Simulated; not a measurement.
# In started on a Zn site and a Zn vacancy in chalcopyrite ZnSiP2, 31 atoms, charge −1

Which settings matter for this cell? A base run comes first, then runs with one to three settings changed.

Method: density functional theory, PAW datasets, plane waves.

2 further runs of the same task are left out: 2 for a known fault of the program.

### Step 1. The system as built

31 atoms (6 Zn, 1 In, 8 Si, 16 P); a = 10.705 Å, b = 5.352 Å, c = 10.445 Å, α = 90.00°, β = 90.00°, γ = 90.00°. All atoms were shaken off their sites by about 0.07 Å along each axis. Defect site 1: (0.500, 0.500, 0.250). Defect site 2: (0.500, 0.000, 0.000). Starting moments add up to 2 μB.

Structure file:

```cif
data_structure
_symmetry_space_group_name_H-M 'P 1'
_symmetry_Int_Tables_number 1
_cell_length_a 10.7046
_cell_length_b 5.3523
_cell_length_c 10.4452
_cell_angle_alpha 90.000
_cell_angle_beta 90.000
_cell_angle_gamma 90.001
_cell_volume 598.45
loop_
_atom_site_label
_atom_site_type_symbol
_atom_site_fract_x
_atom_site_fract_y
_atom_site_fract_z
_atom_site_occupancy
Zn1 Zn 0.99509 0.03585 0.99692 1
Zn2 Zn 0.00267 0.49624 0.24434 1
Zn3 Zn 0.24705 0.00064 0.75343 1
Zn4 Zn 0.75053 0.97995 0.74162 1
Zn5 Zn 0.25107 0.50059 0.49214 1
Zn6 Zn 0.75688 0.49886 0.50156 1
In1 In 0.49964 0.51096 0.24172 1
Si1 Si 0.99811 0.01291 0.49848 1
Si2 Si 0.49216 0.00517 0.49669 1
Si3 Si 0.24758 0.97977 0.25103 1
Si4 Si 0.74169 0.00191 0.24663 1
Si5 Si 0.25509 0.49557 0.00842 1
Si6 Si 0.74199 0.50828 0.00590 1
Si7 Si 0.00168 0.48888 0.74791 1
Si8 Si 0.50124 0.48915 0.75612 1
P1 P 0.12354 0.25903 0.11350 1
P2 P 0.63488 0.25433 0.11616 1
P3 P 0.11722 0.25821 0.63194 1
P4 P 0.60860 0.24047 0.62235 1
P5 P 0.35574 0.75266 0.11135 1
P6 P 0.86812 0.75221 0.12750 1
P7 P 0.37108 0.21068 0.37377 1
P8 P 0.87759 0.21383 0.37086 1
P9 P 0.13380 0.73584 0.36384 1
P10 P 0.62056 0.76780 0.37862 1
P11 P 0.11686 0.75170 0.87219 1
P12 P 0.61918 0.75052 0.88338 1
P13 P 0.38489 0.75849 0.62733 1
P14 P 0.89282 0.74778 0.62552 1
P15 P 0.37502 0.27622 0.87982 1
P16 P 0.87975 0.30270 0.88265 1
```

### Step 2. PBEsol single point

in.yaml reads:

```yaml
crystal:
  lattice:
    - [10.704629, -0.000052, -0.000014]
    - [-0.000026, 5.352314, -0.000007]
    - [-0.000013, -0.000013, 10.445182]
  atoms:
    - { symbol: Zn, position: [0.995095, 0.035848, 0.996916] }
    - { symbol: Zn, position: [0.002671, 0.496242, 0.244337] }
    - { symbol: Zn, position: [0.247047, 0.000637, 0.753431] }
    - { symbol: Zn, position: [0.750526, 0.979949, 0.741625] }
    - { symbol: Zn, position: [0.251072, 0.500589, 0.492143] }
    - { symbol: Zn, position: [0.756880, 0.498860, 0.501558] }
    - { symbol: In, position: [0.499638, 0.510957, 0.241723], spin: 0.286 }
    - { symbol: Si, position: [0.998113, 0.012913, 0.498478] }
    - { symbol: Si, position: [0.492159, 0.005172, 0.496687] }
    - { symbol: Si, position: [0.247585, 0.979774, 0.251026] }
    - { symbol: Si, position: [0.741687, 0.001912, 0.246629] }
    - { symbol: Si, position: [0.255090, 0.495569, 0.008424] }
    - { symbol: Si, position: [0.741988, 0.508277, 0.005900] }
    - { symbol: Si, position: [0.001675, 0.488879, 0.747911] }
    - { symbol: Si, position: [0.501238, 0.489148, 0.756117] }
    - { symbol: P, position: [0.123542, 0.259032, 0.113500] }
    - { symbol: P, position: [0.634878, 0.254327, 0.116159], spin: 0.286 }
    - { symbol: P, position: [0.117220, 0.258207, 0.631942] }
    - { symbol: P, position: [0.608605, 0.240468, 0.622349] }
    - { symbol: P, position: [0.355744, 0.752659, 0.111352], spin: 0.286 }
    - { symbol: P, position: [0.868120, 0.752206, 0.127503] }
    - { symbol: P, position: [0.371078, 0.210681, 0.373773], spin: 0.286 }
    - { symbol: P, position: [0.877589, 0.213827, 0.370857] }
    - { symbol: P, position: [0.133801, 0.735840, 0.363843] }
    - { symbol: P, position: [0.620556, 0.767804, 0.378617], spin: 0.286 }
    - { symbol: P, position: [0.116863, 0.751705, 0.872186] }
    - { symbol: P, position: [0.619176, 0.750518, 0.883380], spin: 0.286 }
    - { symbol: P, position: [0.384895, 0.758489, 0.627334] }
    - { symbol: P, position: [0.892824, 0.747778, 0.625519] }
    - { symbol: P, position: [0.375021, 0.276223, 0.879815], spin: 0.286 }
    - { symbol: P, position: [0.879754, 0.302700, 0.882648] }
  symmetry: { detect: false }
kpoints:
  mp_grid: { grid: [1, 1, 1], shift: [0.25, 0.25, 0.25] }
hamiltonian:
  xc: pbesol
total_charge: -1
magnetization:
  spin_polarized: true
scf:
  occupations: { method: fermi_dirac, width: 0.01 }
output:
  forces: true
  eigenvalues: true
  populations: true
  charged_corrections: { epsilon: 11 }
  eigenstates: { kpoints: [[0.25, 0.25, 0.25]], e_range: [-6.0, 6.0], localisation: true }
```

Launch:

```sh
> dft run in.yaml --threads 2 --pin off --max-ram 30400MiB --runs-dir r --events-out ev --progress --plain
```

The program printed:

```text
Pseudopotentials: kind: paw
Functional definition: PBEsol
  exchange = pbesol_x
  correlation = pbesol_c
Crystal: 31 atoms, lattice volume = 598.452 Å³
Basis set: ecut = 420 eV, 11625 PW (Γ), exchange–correlation on 144×72×144 points (8 copies of the dense FFT grid, shifted against one another)
Bands: 132, of which v1, the nominal top of the filled ones, is band 99 counted from 1 (98 counted from 0)
Symmetry: 1 space group operations
k-points: 1
Non-local potential: Zn, projectors of the file, l = 0: 2, l = 1: 2, l = 2: 3, l = 3: 1
Non-local potential: In, projectors of the file, l = 0: 2, l = 1: 2, l = 2: 2, l = 3: 2
Non-local potential: Si, projectors of the file, l = 0: 2, l = 1: 2, l = 2: 2
Non-local potential: P, projectors of the file, l = 0: 2, l = 1: 2, l = 2: 2
PAW form: soft (Blöchl's): semilocal exchange-correlation on the pseudo side does not see the compensation charge
PAW frozen core: Zn, regenerated for the run's functional, and the local potential with it (the file was generated under x = pbe(κ = 0.804, μ = 0.2195149727645171), c = pbe(β = 0.06672455060314922))
PAW frozen core: In, regenerated for the run's functional, and the local potential with it (the file was generated under x = pbe(κ = 0.804, μ = 0.2195149727645171), c = pbe(β = 0.06672455060314922))
PAW frozen core: Si, regenerated for the run's functional, and the local potential with it (the file was generated under x = pbe(κ = 0.804, μ = 0.2195149727645171), c = pbe(β = 0.06672455060314922))
PAW frozen core: P, regenerated for the run's functional, and the local potential with it (the file was generated under x = pbe(κ = 0.804, μ = 0.2195149727645171), c = pbe(β = 0.06672455060314922))
PAW one-centre angular grid: Zn, 590 points (default); XC on 64 Gauss nodes
PAW one-centre angular grid: In, 590 points (default); XC on 64 Gauss nodes
PAW one-centre angular grid: Si, 110 points (default); XC on 64 Gauss nodes
PAW one-centre angular grid: P, 110 points (default); XC on 64 Gauss nodes
Initial density: superposition of atomic densities (chi_scale 0.1, normalization cell)
Starting moments: Σ|m| = 2.002 μB on 7 of 31 sites
Initial wavefunctions: pseudopotential atomic-orbital guess
Functional: x = pbesol(κ = 0.804, μ = 0.12345679012345678), c = pbesol(β = 0.046)
SCF iter   1: F=—  HF=-42029.769179 eV  |F-HF|=—  |Δ(HF+E_count)|=         —  Δρ=3.39e-2 (↑3.31e-2 ↓3.39e-2)  dr2=3.10e1  dr2_m=1.08e-1  M=0.000 μB ∫|m|=0.343 μB  β_m=0.30  ethr=3.10e-3  ⟨swp⟩=8.0  Hψ=1328  notcnv=0  defer=26
preconditioner: auto → Resta (q_TF=auto, 2.269 Å⁻¹)  ε∞=6.7  [insulator: Δε(μ)=1.885 eV  Ē_g=8.934 eV  σ=0.010 eV  W_gap=1.00  n_scr=118 (ndim 8)  ℏωp=21.4 eV  f_vac=0.000  D(μ)=0.00/eV (n_scr^D=0)  ε∞_Penn≈6.7]
spin=Collinear: Resta preconditioning applied to the charge; magnetization (m = ρ↑ − ρ↓) channel mixes plain (no charge-response kernel on spin).
SCF iter   2: F=—  HF=-42024.118318 eV  |F-HF|=—  |Δ(HF+E_count)|=    5.65e0  Δρ=1.77e-2 (↑1.68e-2 ↓1.77e-2)  dr2=8.85e0  dr2_m=5.48e-2  M=0.000 μB ∫|m|=0.261 μB  β_m=0.30  ethr=3.10e-3  ⟨swp⟩=3.0  Hψ=465  notcnv=0  defer=54
SCF iter   3: F=—  HF=-42021.892703 eV  |F-HF|=—  |Δ(HF+E_count)|=    2.23e0  Δρ=9.72e-3 (↑9.08e-3 ↓9.72e-3)  dr2=2.12e0  dr2_m=2.83e-2  M=0.000 μB ∫|m|=0.202 μB  β_m=0.30  ethr=3.10e-3  ⟨swp⟩=3.0  Hψ=514  notcnv=0  defer=54
SCF iter   4: F=—  HF=-42021.352583 eV  |F-HF|=—  |Δ(HF+E_count)|=   5.40e-1  Δρ=3.44e-3 (↑3.35e-3 ↓3.44e-3)  dr2=2.17e-1  dr2_m=1.46e-2  M=0.000 μB ∫|m|=0.155 μB  β_m=0.30  ethr=1.07e-3  ⟨swp⟩=3.0  Hψ=378  notcnv=0  defer=54
SCF iter   5: F=—  HF=-42021.361275 eV  |F-HF|=—  |Δ(HF+E_count)|=   8.69e-3  Δρ=1.66e-3 (↑1.66e-3 ↓1.57e-3)  dr2=3.37e-2  dr2_m=7.65e-3  M=0.000 μB ∫|m|=0.120 μB  β_m=0.30  ethr=1.10e-4  ⟨swp⟩=3.0  Hψ=518  notcnv=0  defer=54
SCF iter   6: F=—  HF=-42021.365302 eV  |F-HF|=—  |Δ(HF+E_count)|=   4.03e-3  Δρ=1.23e-3 (↑1.23e-3 ↓1.14e-3)  dr2=1.88e-2  dr2_m=4.03e-3  M=0.000 μB ∫|m|=0.093 μB  β_m=0.30  ethr=1.70e-5  ⟨swp⟩=2.0  Hψ=218  notcnv=0  defer=54
SCF iter   7: F=—  HF=-42021.365404 eV  |F-HF|=—  |Δ(HF+E_count)|=   1.02e-4  Δρ=7.09e-4 (↑6.58e-4 ↓7.09e-4)  dr2=1.48e-3  dr2_m=2.15e-3  M=0.000 μB ∫|m|=0.072 μB  β_m=0.30  ethr=9.48e-6  ⟨swp⟩=4.0  Hψ=420  notcnv=0  defer=54
Mixer restart at iter 7: flushing history
spin-set hold released at iteration 7 (site moments contracting): the magnetisation degrees of freedom join the quasi-Newton model from the next iteration; the mixer history was flushed
SCF iter   8: F=—  HF=-42021.366666 eV  |F-HF|=—  |Δ(HF+E_count)|=   1.26e-3  Δρ=5.18e-4 (↑4.82e-4 ↓5.18e-4)  dr2=7.09e-4  dr2_m=1.15e-3  M=0.000 μB ∫|m|=0.055 μB  β_m=0.65  ethr=7.45e-7  ⟨swp⟩=2.0  Hψ=284  notcnv=0  defer=54
SCF iter   9: F=—  HF=-42021.368517 eV  |F-HF|=—  |Δ(HF+E_count)|=   1.85e-3  Δρ=1.12e-4 (↑1.12e-4 ↓1.09e-4)  dr2=1.82e-4  dr2_m=8.61e-6  M=0.000 μB ∫|m|=0.009 μB  β_m=0.64  ethr=3.58e-7  ⟨swp⟩=2.0  Hψ=398  notcnv=0  defer=54
SCF iter  10: F=—  HF=-42021.368485 eV  |F-HF|=—  |Δ(HF+E_count)|=   3.19e-5  Δρ=3.40e-5 (↑3.40e-5 ↓3.30e-5)  dr2=1.36e-5  dr2_m=2.17e-6  M=0.000 μB ∫|m|=0.004 μB  β_m=0.62  ethr=9.19e-8  ⟨swp⟩=2.0  Hψ=365  notcnv=0  defer=54
SCF iter  11: F=—  HF=-42021.368685 eV  |F-HF|=—  |Δ(HF+E_count)|=   2.00e-4  Δρ=1.42e-5 (↑1.42e-5 ↓1.30e-5)  dr2=3.46e-6  dr2_m=4.82e-7  M=0.000 μB ∫|m|=0.002 μB  β_m=0.72  ethr=6.86e-9  ⟨swp⟩=2.0  Hψ=386  notcnv=0  defer=54
SCF iter  12: F=—  HF=-42021.368688 eV  |F-HF|=—  |Δ(HF+E_count)|=   3.22e-6  Δρ=7.33e-6 (↑7.33e-6 ↓7.19e-6)  dr2=1.16e-6  dr2_m=6.06e-8  M=0.000 μB ∫|m|=0.001 μB  β_m=0.86  ethr=1.75e-9  ⟨swp⟩=2.0  Hψ=383  notcnv=0  defer=54
SCF iter  13: F=—  HF=-42021.368689 eV  |F-HF|=—  |Δ(HF+E_count)|=   8.42e-7  Δρ=4.88e-6 (↑4.68e-6 ↓4.88e-6)  dr2=4.45e-7  dr2_m=2.60e-9  M=0.000 μB ∫|m|=0.000 μB  β_m=0.70  ethr=5.84e-10  ⟨swp⟩=2.0  Hψ=368  notcnv=0  defer=54
SCF iter  14: F=—  HF=-42021.368689 eV  |F-HF|=—  |Δ(HF+E_count)|=   1.13e-7  Δρ=1.58e-6 (↑1.58e-6 ↓1.58e-6)  dr2=5.25e-8  dr2_m=2.46e-10  M=0.000 μB ∫|m|=0.000 μB  β_m=0.62  ethr=5.05e-11  ⟨swp⟩=15.0  Hψ=1853  notcnv=0
SCF iter  15: F=—  HF=-42021.368689 eV  |F-HF|=—  |Δ(HF+E_count)|=   7.49e-9  Δρ=6.31e-7 (↑5.86e-7 ↓6.31e-7)  dr2=5.53e-9  dr2_m=8.38e-10  M=0.000 μB ∫|m|=0.000 μB  β_m=0.81  ethr=2.65e-11  ⟨swp⟩=3.0  Hψ=626  notcnv=0
SCF iter  16: F=-42021.368689 eV  HF=-42021.368689 eV  |F-HF|=5.09e-10  |Δ(HF+E_count)|=   4.71e-9  Δρ=2.05e-7 (↑2.05e-7 ↓2.00e-7)  dr2=6.57e-10  dr2_m=7.05e-11  M=0.000 μB ∫|m|=0.000 μB  ethr=2.79e-12  ⟨swp⟩=3.0  Hψ=594  notcnv=0
SCF 1 converged in 16 iterations: F = -42021.368689 eV  dr2 = 6.57e-10
WARN: the starting moments were not kept: the SCF closed with an absolute magnetisation of 2.8e-5 μB, where they sum to 2.002 μB in size (7 sites). That is at most 0.1 of that sum. Measured as dr2_m measures the in/out step, that magnetisation stands 1.3e-11 eV from none, at or under the dr2_threshold of 1.0e-7 eV: it is no larger than a step whose dr2_m would equal this threshold. The system may [...]
NSCF: frozen V_eff on 1 k-points
SCF converged after 16 iterations
Magnetization: 0.0000 μB (99.0000 up, 99.0000 down)
Absolute magnetization: 0.0000 μB (∫|ρ↑−ρ↓|, with the PAW one-centre terms)
Spin contamination: 0.0000 ħ² per cell (⟨S²⟩ above its minimum at these occupations)
Per-site moments (μB) at R_I (Å): [(-3.3312161239990056e-9, 0.9037761374615468), (-1.9704641084466766e-8, 0.9364510097656165), (3.26795597717228e-8, 0.9456824429409998), (5.092638876131485e-8, 0.9528003108807187), (1.0937253160705154e-8, 0.9184269068309013), (3.014381551312765e-8, 0.9734582743547359), (2.0800847245839743e-7, 0.977007554340385), (1.4278980926167084e-7, 0.8845112902392429), (5.16596 [...]
Free energy (F): -42021.368689 eV
Harris-Foulkes:  -42021.368689 eV  (|F-HF|=5.09e-10)
Internal energy: -42021.368689 eV  (E = F + TS)
E sigma→0 (E₀):  -42021.368689 eV
Fermi energy:    7.522916 eV
--- Per-component energies (eV) ---
  E_band       = 101.700707
  E_kinetic    = 2514.672925
  E_local      = -15778.975528  (includes V_loc(G=0)·N_el)
  E_nonlocal   = 4798.108424
  E_hartree    = 6574.415385
  E_xc         = -2465.042396
  E_vxc        = -1791.410817  (∫ρ·V_xc dr)
  E_paw        = -27669.131570  (= ΣΔE_a)
  E_vpaw       = -2789.524110  (= ΣTr[D̂ρ^β])
  E_aug_tail   = -0.002014  (compensation charges beyond the density's cutoff)
  E_ewald      = -10001.423969
  E_core_change = 6.010054  (= ΣΔE_core)
  E_smearing   = -0.000000  (= −TS)
  E_closure    = -0.000000  (closes the sum)
  E_deformation_potential = -12.931044  (in the stress; not in F)
  Σ components = -42021.368689   (vs F -42021.368689, Δ=0.00e0)
--- Forces (eV/Å), atoms counted from 1 ---
  atom   1  Zn    -0.38066112    -1.65252441    -0.31463913
  atom   2  Zn    -0.59001837    -0.04148829     0.07456245
  atom   3  Zn     0.54771567     0.18207228     0.24945650
  atom   4  Zn    -0.10535503     0.40748664     0.81595977
  atom   5  Zn     0.53383398    -0.17775380     1.12863232
  atom   6  Zn    -0.17761604    -0.24989398     0.08136391
  atom   7  In    -0.89711782    -0.43860566    -0.27214200
  atom   8  Si     1.61014156    -1.38114620     0.40683901
  atom   9  Si     0.75974206    -0.94338900     1.10231975
  atom  10  Si    -0.46087963     0.90571192    -1.75522785
  atom  11  Si     0.60357509    -0.13326872    -0.18991347
  atom  12  Si    -1.91788400    -0.32952847    -2.58544535
  atom  13  Si     1.11232261     1.57484243    -1.20769328
  atom  14  Si     0.04127019     1.91913228     1.08830143
  atom  15  Si     0.08988823     1.33143863     0.38618853
  atom  16  P      1.31373365    -1.03316860     1.62295849
  atom  17  P     -0.45413647    -2.29533459    -0.10636534
  atom  18  P      0.81874730    -1.03821249    -1.67002396
  atom  19  P      1.01775241     0.40829675    -0.13533749
  atom  20  P      1.44816117     2.43376234     0.69597582
  atom  21  P     -0.35989464     0.49687496    -0.24314959
  atom  22  P     -0.87482975     0.98378070    -0.38537668
  atom  23  P     -0.79419452     1.30032093    -0.37003289
  atom  24  P     -1.78376584     1.17774450     1.52162775
  atom  25  P      1.29801731     0.78895029     0.85858336
  atom  26  P      0.41846447    -0.83456349     0.70775974
  atom  27  P     -0.32684543    -0.22175251    -0.29559846
  atom  28  P     -0.31905859    -0.82026827    -0.10667827
  atom  29  P     -0.73294816     0.11537053    -0.51665192
  atom  30  P      0.08357463    -1.05541873     0.07364734
  atom  31  P     -1.52173490    -1.37946560    -0.65990242
  max |Σ_I F_I| component: 2.36e-6 eV/Å
--- Charged-cell corrections in eV (Makov–Payne, q = -1.000 e, ε = 11.000) ---
  F (periodic)     = -42021.368689  (uncorrected; the corrections below are reported, never added to it)
  E_corr1          = +0.182303  (monopole, q²α_M/2εL)
  F Makov-Payne    = -42021.186386  (F + E_corr1; no measured alignment; for a localised charge, not one spread in a band: unchecked)
--- Band table (eV) ---
  k-point 0 ↑: bands = ["-8.0766", "-8.0022", "-7.9665", "-7.7777", "-7.7528", "-6.2543", "-5.8699", "-5.6060", "-5.4165", "-4.8640", "-4.7662", "-4.4616", "-4.2962", "-4.0936", "-4.0014", "-3.8603", "-3.6839", "-3.5928", "-3.3213", "-3.2477", "-2.9730", "-1.3591", "-1.1269", "-0.8460", "-0.6839", "-0.5430", "-0.4684", "-0.4347", "-0.3696", "-0.2970", "-0.2491", "-0.2140", "-0.1971", "-0.1825", "-0.1616", "-0.1483", "-0.1238", "-0.1111", "-0.0844", "-0.0472", "-0.0277", "0.0032", "0.0163", "0.0395", "0.0713", "0.1167", "0.1674", "0.2002", "0.2253", "0.2535", "0.2659", "0.2928", "0.3106", "0.3392", "0.3665", "0.4399", "0.5885", "0.9679", "1.0148", "1.2499", "1.4971", "1.7057", "1.8084", "2.1521", "2.3094", "2.4375", "2.5292", "2.6386", "2.7594", "2.8412", "2.9411", "3.1160", "3.2206", "3.3140", "3.5337", "3.6793", "3.8567", "3.9476", "4.0990", "4.1521", "4.2725", "4.4007", "4.5096", "4.6119", "4.7348", "4.8209", "4.9720", "5.0527", "5.2292", "5.3336", "5.5151", "5.6632", "5.7255", "5.9022", "6.1378", "6.2677", "6.4614", "6.6047", "6.7266", "8.3192", "8.5859", "8.6671", "8.8494", "8.9717", "9.0577", "9.2441", "9.2953", "9.3846", "9.4339", "9.5367", "9.6201", "9.7180", "9.8329", "9.9268", "10.1053", "10.2519", "10.3780", "10.4460", "10.5849", "10.7168", "10.8248", "10.9494", "11.0810", "11.2170", "11.3077", "11.3496", "11.4749", "11.6068", "11.6950", "11.8061", "11.8863", "11.9573"]
  k-point 0 ↓: bands = ["-8.0766", "-8.0022", "-7.9665", "-7.7777", "-7.7528", "-6.2543", "-5.8699", "-5.6060", "-5.4165", "-4.8640", "-4.7662", "-4.4616", "-4.2962", "-4.0936", "-4.0014", "-3.8603", "-3.6839", "-3.5928", "-3.3213", "-3.2477", "-2.9730", "-1.3591", "-1.1269", "-0.8460", "-0.6839", "-0.5430", "-0.4684", "-0.4347", "-0.3696", "-0.2970", "-0.2491", "-0.2140", "-0.1971", "-0.1825", "-0.1616", "-0.1483", "-0.1238", "-0.1111", "-0.0844", "-0.0472", "-0.0277", "0.0032", "0.0163", "0.0395", "0.0713", "0.1167", "0.1674", "0.2002", "0.2253", "0.2535", "0.2659", "0.2928", "0.3106", "0.3392", "0.3665", "0.4399", "0.5885", "0.9679", "1.0148", "1.2499", "1.4971", "1.7057", "1.8084", "2.1521", "2.3094", "2.4375", "2.5292", "2.6386", "2.7594", "2.8412", "2.9411", "3.1160", "3.2206", "3.3140", "3.5337", "3.6793", "3.8567", "3.9476", "4.0990", "4.1521", "4.2725", "4.4007", "4.5096", "4.6119", "4.7348", "4.8209", "4.9720", "5.0527", "5.2292", "5.3336", "5.5151", "5.6632", "5.7255", "5.9022", "6.1378", "6.2677", "6.4614", "6.6047", "6.7266", "8.3192", "8.5859", "8.6671", "8.8494", "8.9717", "9.0577", "9.2441", "9.2953", "9.3846", "9.4339", "9.5367", "9.6201", "9.7180", "9.8329", "9.9268", "10.1053", "10.2519", "10.3780", "10.4460", "10.5849", "10.7168", "10.8248", "10.9494", "11.0810", "11.2170", "11.3077", "11.3496", "11.4749", "11.6068", "11.6950", "11.8061", "11.8863", "11.9573"]
--- Löwdin populations: 31 sites ---
  site symbol       q [e]    m [muB]
     0     Zn     10.7396     0.0000
     1     Zn     10.7441    -0.0000
     2     Zn     10.7565     0.0000
     3     Zn     10.7976     0.0000
     4     Zn     10.7589     0.0000
     5     Zn     10.7905     0.0000
     6     In     12.8268     0.0000
     7     Si      3.6841     0.0000
     8     Si      3.6446     0.0000
     9     Si      3.6624     0.0000
    10     Si      3.6549     0.0000
    11     Si      3.6387     0.0000
    12     Si      3.6360     0.0000
    13     Si      3.6317     0.0000
    14     Si      3.6569     0.0000
    15      P      5.6733     0.0000
    16      P      5.2127    -0.0000
    17      P      5.6083    -0.0000
    18      P      5.6208    -0.0000
    19      P      5.2010    -0.0000
    20      P      5.6319    -0.0000
    21      P      5.3724    -0.0000
    22      P      5.6209     0.0000
    23      P      5.6579    -0.0000
    24      P      5.3542    -0.0000
    25      P      5.6990     0.0000
    26      P      5.5149    -0.0000
    27      P      5.6519     0.0000
    28      P      5.6478    -0.0000
    29      P      5.5010    -0.0000
    30      P      5.6294     0.0000
  spilling = 0.014036 (of n_electrons = 198.000000)
```

Run time: 40 s. Hardware: 2 threads of AMD EPYC 7R13, shared host; peak memory 1.3 GiB.

The moments did not stay on the atoms that were seeded.

Spacing of the frontier levels at the single k point (¼, ¼, ¼): 1.59 eV (6.727 to 8.319 eV).

Frontier states and how far they spread:

```csv
level (eV),spin,filling,atoms sharing it,main element,its share,largest atom
-0.27,down,1.00,20.3,P,0.71,–
-0.27,up,1.00,20.3,P,0.71,–
-0.12,down,1.00,11.4,P,0.76,P30 (0.19)
-0.12,up,1.00,11.4,P,0.76,P30 (0.19)
0.00,down,1.00,10.1,P,0.75,P27 (0.25)
0.00,up,1.00,10.1,P,0.75,P27 (0.25)
1.59,down,0.00,27.2,P,0.47,–
1.59,up,0.00,27.2,P,0.47,–
```

(Continued in part 2 of 3.)
